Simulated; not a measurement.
This script for the Python package of the program (0.2.0) starts 3 runs on GaH₃NS, SMILES [NH2][Ga][SH]. What input does the engine get in each?

The script, `methods_gah3ns.py`:
```python
'''One geometry of GaH3NS, method by method.'''

import logging
import sys

import dft

logging.basicConfig(stream=sys.stdout, format='%(levelname)s:%(name)s:%(message)s')
log = logging.getLogger('dft_job')
log.setLevel(logging.INFO)

BASIS = 'def2-SVP'

geometry_ang = [
    ('N', (-1.03835, -0.07081, -0.35163)),
    ('Ga', (0.05972, -0.64785, 1.12406)),
    ('S', (2.22228, 0.23337, 0.8155)),
    ('H', (-0.91149, -0.5523, -1.24023)),
    ('H', (-2.04356, 0.01621, -0.22683)),
    ('H', (1.71141, 1.02138, -0.12088)),
]
gah3ns = dft.Crystal.molecule()
for symbol, xyz in geometry_ang:
    gah3ns = gah3ns.atom(symbol, xyz)

base = gah3ns.calculation()
base = base.basis(gaussian=BASIS).spin('collinear', total=1)

methods = ['mp2', 'ccsd', 'ccsd_t']
reports = [base.correlation(m).run().report for m in methods]
log.info(f'Hartree-Fock reference {reports[0]["reference_energy_ev"] / 27.211386246:.6f} Ha')
best = reports[-1]['free_energy_ev'] - reports[-1]['reference_energy_ev']
for method, each in zip(methods, reports):
    gained = each['free_energy_ev'] - each['reference_energy_ev']
    log.info(f'{method:8s} total {each["free_energy_ev"] / 27.211386246:.6f} Ha  correlation {gained:9.4f} eV  ({100 * gained / best:.1f} % of the last)')
```

Run 1:
```yaml
crystal:
  periodic: [false, false, false]
  atoms:
    - { symbol: "N", position_ang: [-1.03835, -0.07081, -0.35163] }
    - { symbol: Ga, position_ang: [0.05972, -0.64785, 1.12406] }
    - { symbol: S, position_ang: [2.22228, 0.23337, 0.8155] }
    - { symbol: H, position_ang: [-0.91149, -0.5523, -1.24023] }
    - { symbol: H, position_ang: [-2.04356, 0.01621, -0.22683] }
    - { symbol: H, position_ang: [1.71141, 1.02138, -0.12088] }
basis:
  gaussian:
    orbitals: def2-SVP
magnetization:
  spin_polarized: true
  initial_magnetization: 1.0
correlation:
  method: mp2
```

Run 2, against run 1:
```diff
-  method: mp2
+  method: ccsd
```

Run 3, against run 1:
```diff
-  method: mp2
+  method: ccsd_t
```

```console
$ python methods_gah3ns.py
INFO:dft_job:Hartree-Fock reference -2376.581088 Ha
INFO:dft_job:mp2      total -2377.078822 Ha  correlation  -13.5440 eV  (93.1 % of the last)
INFO:dft_job:ccsd     total -2377.098460 Ha  correlation  -14.0784 eV  (96.8 % of the last)
INFO:dft_job:ccsd_t   total -2377.115720 Ha  correlation  -14.5481 eV  (100.0 % of the last)
```

Reading the output:
- Total energies depend on the basis set; only differences at equal settings carry meaning.
- The geometry is a force-field or estimated start, not a minimum of this method, and the basis set is short of its limit. A lower total doesn't mark the better method: functionals have no common bound, and MP2 and coupled cluster aren't variational.
- The species is open-shell (spin multiplicity 2).
- Inner cores stay frozen; a filled d shell under the valence of the heavier atoms is correlated with it.
- Finished in 33 s on 1 thread of Arm Neoverse V2, on a shared host, peak memory 0.45 GiB.
